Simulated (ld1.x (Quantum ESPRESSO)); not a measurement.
# A PAW potential for holmium, from input to tests, part 2 of 2

Task: generate the file, and judge it by its errors in other configurations, its logarithmic derivatives, its ghosts and its cutoff.

ld1.x (Quantum ESPRESSO) 7.5; PBEsol, scalar-relativistic. The steps go on from the part before.

## Step 3: Transferability test

Input file Ho.test.in:

```
 &input
   title='Ho', zed=67., rel=1, dft='PBESOL', iswitch=2,
   config='[Xe] 4f11 5d0 6s1 6p0'
 /
 &test
   file_pseudo='Ho.UPF', nconf=8,
   configts(1)='4f11 5s2 5p6 5d0 6s1 6p0',
   configts(2)='4f11 5s2 5p6 5d0 6s2 6p0',
   configts(3)='4f11 5s2 5p6 5d0 6s0 6p0',
   configts(4)='4f10 5s2 5p6 5d0 6s0 6p0',
   configts(5)='4f9 5s2 5p6 5d0 6s0 6p0',
   configts(6)='4f11 5s1 5p6 5d0 6s2 6p0',
   configts(7)='4f11 5s2 5p6 5d0 6s1 6p1',
   configts(8)='4f11 5s2 5p6 5d0 6s1.5 6p0'
 /
```

Command:

```console
$ ld1.x < Ho.test.in > Ho.test.out
```

Ho.test.out, the pseudopotential blocks, each with the warnings that came before it:

```text
     ---------------------- Testing the pseudopotential ----------------------

     Ho
     scalar relativistic calculation

     atomic number is 67.00   valence charge is 21.00
     dft =SLA  PW   PSX  PSC   lsd =0 sic =0 latt =0  beta=0.20 tr2=1.0E-14
     mesh =1265 r(mesh) =  99.01857 xmin = -7.00 dx = 0.01250

     n l     nl             e AE (Ry)        e PS (Ry)    De AE-PS (Ry)
     4 3     4F   1(11.00)       -0.71335       -0.71337        0.00002
     1 0     5S   1( 2.00)       -4.19017       -4.19019        0.00003
     2 1     5P   1( 6.00)       -2.38671       -2.38674        0.00003
     3 2     5D   1( 0.00)       -0.49837       -0.49839        0.00002
     2 0     6S   1( 1.00)       -0.65706       -0.65707        0.00001
     3 1     6P   1( 0.00)       -0.39781       -0.39782        0.00001

     eps = 1.2E-15  iter =  8

     Etot =  -25224.033918 Ry,  -12612.016959 Ha, -343190.464806 eV
     Etotps =  -820.980674 Ry,    -410.490337 Ha,  -11170.011115 eV

     Ekin =     636.830894 Ry,     318.415447 Ha,    8664.525708 eV
     Encl =   -1242.524292 Ry,    -621.262146 Ha,  -16905.404221 eV
     Ehrt =     316.699999 Ry,     158.349999 Ha,    4308.922993 eV
     Ecxc =    -531.987274 Ry,    -265.993637 Ha,   -7238.055596 eV
     (Ecc =     -50.102561 Ry,     -25.051281 Ha,    -681.680075 eV)

     ---------------------- End of pseudopotential test ----------------------

     Warning: n=3, l=2 expected 0 nodes, found 1
     ---------------------- Testing the pseudopotential ----------------------

     Ho
     [...]
     n l     nl             e AE (Ry)        e PS (Ry)    De AE-PS (Ry)
     4 3     4F   1(11.00)       -0.23422       -0.23312       -0.00110
     1 0     5S   1( 2.00)       -3.70564       -3.70442       -0.00123
     2 1     5P   1( 6.00)       -1.90334       -1.90211       -0.00122
     3 2     5D   1( 0.00)       -0.07781       -0.07781        0.00000
     2 0     6S   1( 2.00)       -0.27972       -0.27954       -0.00019
     3 1     6P   1( 0.00)       -0.08283       -0.08270       -0.00013

     eps = 4.6E-15  iter = 16

     Etot =  -25224.498643 Ry,  -12612.249321 Ha, -343196.787714 eV
     Etotps =  -821.445459 Ry,    -410.722730 Ha,  -11176.334835 eV
     dEtot_ae =      -0.464725 Ry
     dEtot_ps =      -0.464785 Ry,   Delta E=       0.000060 Ry

     [...]
     ---------------------- End of pseudopotential test ----------------------

     ---------------------- Testing the pseudopotential ----------------------

     Ho
     [...]
     n l     nl             e AE (Ry)        e PS (Ry)    De AE-PS (Ry)
     4 3     4F   1(11.00)       -1.27202       -1.27242        0.00041
     1 0     5S   1( 2.00)       -4.75600       -4.75665        0.00065
     2 1     5P   1( 6.00)       -2.94826       -2.94864        0.00038
     3 2     5D   1( 0.00)       -0.98869       -0.99356        0.00487
     2 0     6S   1( 0.00)       -1.06666       -1.06648       -0.00018
     3 1     6P   1( 0.00)       -0.73905       -0.73839       -0.00066

     eps = 9.3E-15  iter = 11

     Etot =  -25223.174249 Ry,  -12611.587125 Ha, -343178.768425 eV
     Etotps =  -820.120643 Ry,    -410.060322 Ha,  -11158.309796 eV
     dEtot_ae =       0.859668 Ry
     dEtot_ps =       0.860031 Ry,   Delta E=      -0.000363 Ry

     [...]
     ---------------------- End of pseudopotential test ----------------------

     Warning: n=1, l=0 expected 0 nodes, found 1
     ---------------------- Testing the pseudopotential ----------------------

     Ho
     [...]
     n l     nl             e AE (Ry)        e PS (Ry)    De AE-PS (Ry)
     4 3     4F   1(10.00)       -2.58273       -2.62044        0.03771  !
     1 0     5S   1( 2.00)       -5.89423       -5.90526        0.01103  !
     2 1     5P   1( 6.00)       -4.00925       -4.00579       -0.00346
     3 2     5D   1( 0.00)       -1.82868       -1.82868        0.00000
     2 0     6S   1( 0.00)       -1.70456       -1.69424       -0.01032  !
     3 1     6P   1( 0.00)       -1.27998       -1.26567       -0.01431  !

     eps = 2.0E-15  iter = 19

     Etot =  -25221.263076 Ry,  -12610.631538 Ha, -343152.765586 eV
     Etotps =  -818.194542 Ry,    -409.097271 Ha,  -11132.103859 eV
     dEtot_ae =       2.770842 Ry
     dEtot_ps =       2.786132 Ry,   Delta E=      -0.015290 Ry

     [...]
     ---------------------- End of pseudopotential test ----------------------

     BEWARE! Errors in PS-KS equations
     Warning: n=2, l=0 expected 1 nodes, found 5
     Warning: n=2, l=1 expected 0 nodes, found 2
     Warning: n=3, l=1 expected 1 nodes, found 5
     ---------------------- Testing the pseudopotential ----------------------

     Ho
     [...]
     n l     nl             e AE (Ry)        e PS (Ry)    De AE-PS (Ry)
     4 3     4F   1( 9.00)       -4.09384       -7.99213        3.89828  !
     1 0     5S   1( 2.00)       -7.15285      -10.86492        3.71207  !
     2 1     5P   1( 6.00)       -5.17986       -5.17986        0.00000
     3 2     5D   1( 0.00)       -2.78999       -2.78999        0.00000
     2 0     6S   1( 0.00)       -2.42296       -2.42296        0.00000
     3 1     6P   1( 0.00)       -1.90898       -1.90898        0.00000

     eps = 4.1E-18  iter = 14

     Etot =  -25217.936579 Ry,  -12608.968290 Ha, -343107.506294 eV
     Etotps =  -603.255189 Ry,    -301.627595 Ha,   -8207.704981 eV
     dEtot_ae =       6.097338 Ry
     dEtot_ps =     217.725485 Ry,   Delta E=    -211.628147 Ry

     [...]
     ---------------------- End of pseudopotential test ----------------------

     ---------------------- Testing the pseudopotential ----------------------

     Ho
     [...]
     n l     nl             e AE (Ry)        e PS (Ry)    De AE-PS (Ry)
     4 3     4F   1(11.00)       -1.15781       -1.17924        0.02143  !
     1 0     5S   1( 1.00)       -4.60934       -4.62673        0.01739  !
     2 1     5P   1( 6.00)       -2.75877       -2.77158        0.01281  !
     3 2     5D   1( 0.00)       -0.71409       -0.73619        0.02211  !
     2 0     6S   1( 2.00)       -0.78001       -0.78126        0.00125
     3 1     6P   1( 0.00)       -0.47409       -0.47386       -0.00022

     eps = 4.4E-15  iter = 15

     Etot =  -25220.356650 Ry,  -12610.178325 Ha, -343140.433028 eV
     Etotps =  -817.293764 Ry,    -408.646882 Ha,  -11119.848141 eV
     dEtot_ae =       3.677268 Ry
     dEtot_ps =       3.686911 Ry,   Delta E=      -0.009643 Ry

     [...]
     ---------------------- End of pseudopotential test ----------------------

     ---------------------- Testing the pseudopotential ----------------------

     Ho
     [...]
     n l     nl             e AE (Ry)        e PS (Ry)    De AE-PS (Ry)
     4 3     4F   1(11.00)       -0.34271       -0.34153       -0.00118
     1 0     5S   1( 2.00)       -3.81828       -3.81728       -0.00100
     2 1     5P   1( 6.00)       -2.01483       -2.01373       -0.00110
     3 2     5D   1( 0.00)       -0.15467       -0.15467        0.00000
     2 0     6S   1( 1.00)       -0.33956       -0.33939       -0.00016
     3 1     6P   1( 1.00)       -0.13158       -0.13149       -0.00009

     eps = 2.6E-16  iter = 14

     Etot =  -25224.296249 Ry,  -12612.148124 Ha, -343194.034007 eV
     Etotps =  -821.243056 Ry,    -410.621528 Ha,  -11173.581006 eV
     dEtot_ae =      -0.262331 Ry
     dEtot_ps =      -0.262382 Ry,   Delta E=       0.000051 Ry

     [...]
     ---------------------- End of pseudopotential test ----------------------

     ---------------------- Testing the pseudopotential ----------------------

     Ho
     [...]
     n l     nl             e AE (Ry)        e PS (Ry)    De AE-PS (Ry)
     4 3     4F   1(11.00)       -0.46260       -0.46195       -0.00064
     1 0     5S   1( 2.00)       -3.93646       -3.93577       -0.00070
     2 1     5P   1( 6.00)       -2.13384       -2.13317       -0.00067
     3 2     5D   1( 0.00)       -0.27768       -0.27768        0.00000
     2 0     6S   1( 1.50)       -0.46316       -0.46303       -0.00013
     3 1     6P   1( 0.00)       -0.23435       -0.23426       -0.00009

     eps = 6.5E-15  iter = 18

     Etot =  -25224.313516 Ry,  -12612.156758 Ha, -343194.268938 eV
     Etotps =  -821.260358 Ry,    -410.630179 Ha,  -11173.816405 eV
     dEtot_ae =      -0.279599 Ry
     dEtot_ps =      -0.279684 Ry,   Delta E=       0.000085 Ry

     [...]
     ---------------------- End of pseudopotential test ----------------------
```

1 test gave no usable energy difference (4f9 5s2 5p6 5d0 6s0 6p0).

Excitation and ionisation energies from 4f11 5s2 5p6 5d0 6s1 6p0, with the error of the potential. A star marks tests that logged a warning.

```tsv
valence configuration	charge	ΔE all-electron (eV)	error AE − PS (meV)
4f11 5s2 5p6 5d0 6s2 6p0 *	0	-6.323	+0.8
4f11 5s2 5p6 5d0 6s0 6p0	+2	11.696	-4.9
4f10 5s2 5p6 5d0 6s0 6p0 *	+3	37.699	-208
4f11 5s1 5p6 5d0 6s2 6p0	+1	50.032	-131
4f11 5s2 5p6 5d0 6s1 6p1	0	-3.569	+0.7
4f11 5s2 5p6 5d0 6s1.5 6p0	+0.5	-3.804	+1.2
```

## Step 4: Does it scatter like the atom?

Taken from the files of the generation run. The phase is arctan(r·u′/u) with u = r·R, unwrapped, with energies in Ry. A pole is an energy at which the radial function vanishes at the test radius. The pseudo phase is shifted by a multiple of π to meet the all-electron one at the reference energy. Levels narrower than the energy grid can be missing from the poles. Left out: s, p, d, where the overlap operator is not positive , so their phases aren't trusted. The last column is the largest difference on the grid between −1 and +1 Ry.

| channel | radius (bohr) | reference (Ry) | poles AE | poles PS | window around the reference with phases within 0.05 rad (Ry) | largest difference near zero (rad) |
| --- | --- | --- | --- | --- | --- | --- |
| f | 4.11 | -0.71 | -0.71, 1.37, 4.21 | -0.71, 1.37, 4.21 | the whole range | 0.000 |

Phases (rad) along the scan:

```
E (Ry)    f AE    f PS
 -6.00   1.471   1.471
 -5.48   1.467   1.467
 -4.96   1.462   1.462
 -4.44   1.455   1.455
 -3.92   1.448   1.448
 -3.40   1.439   1.439
 -2.88   1.427   1.427
 -2.36   1.413   1.413
 -1.84   1.392   1.392
 -1.32   1.361   1.361
 -0.80   1.293   1.293
 -0.28  -1.944  -1.944
  0.24  -2.506  -2.506
  0.76  -4.371  -4.371
  1.28  -4.684  -4.685
  1.80  -4.829  -4.829
  2.32  -5.128  -5.128
  2.84  -7.327  -7.326
  3.36  -7.720  -7.720
  3.88  -7.816  -7.816
  4.40  -7.873  -7.873
  4.92  -7.930  -7.930
```

## Step 5: Plane-wave convergence, by spherical Bessel functions

This step uses the generator's waves and projectors in a separate script. Basis: spherical Bessel functions vanishing at 20 bohr, q² up to the cutoff; potential fixed at the reference.

No cutoffs are read. The overlap operator is not positive in s, p, d (lowest eigenvalue -0.955), so the test is not defined there. The ghost test is not conclusive.

## Step 6: Summary of results

The summary covers parts 1 to 2.

```
                                                quantity                                                                                     value
                                                 cutoffs                                                                            not determined
                                            bound ghosts                                                                            not determined
                            largest test error (AE − PS)  -208 meV, for 4f10 5s2 5p6 5d0 6s0 6p0 (one of 3 tests with a warning) (1 test unsolved)
largest phase difference near zero energy, channels read                                                                                 0.000 rad
         lowest eigenvalue of the overlap (Bessel basis)                                                                                -0.955 (d)
               density cutoff estimated by the generator                                                                                    670 Ry
```

The overlap operator is not positive definite in s, p, d, so a plane-wave run would break down once the basis is large enough. The worst unpolarised test, 4f10 5s2 5p6 5d0 6s0 6p0, is off by 208 meV on 37.7 eV; by total energies transferability rates as poor. Of the tests 1 gave no usable energy difference, which is a warning in itself. No cutoffs are read. Ghosts could not be judged. Near zero energy the phases of the channels with partial waves that could be evaluated agree within 0.001 rad.

The calculation behind this needed 3.1 s on one thread of Arm Neoverse V1. The machine was shared with other jobs.
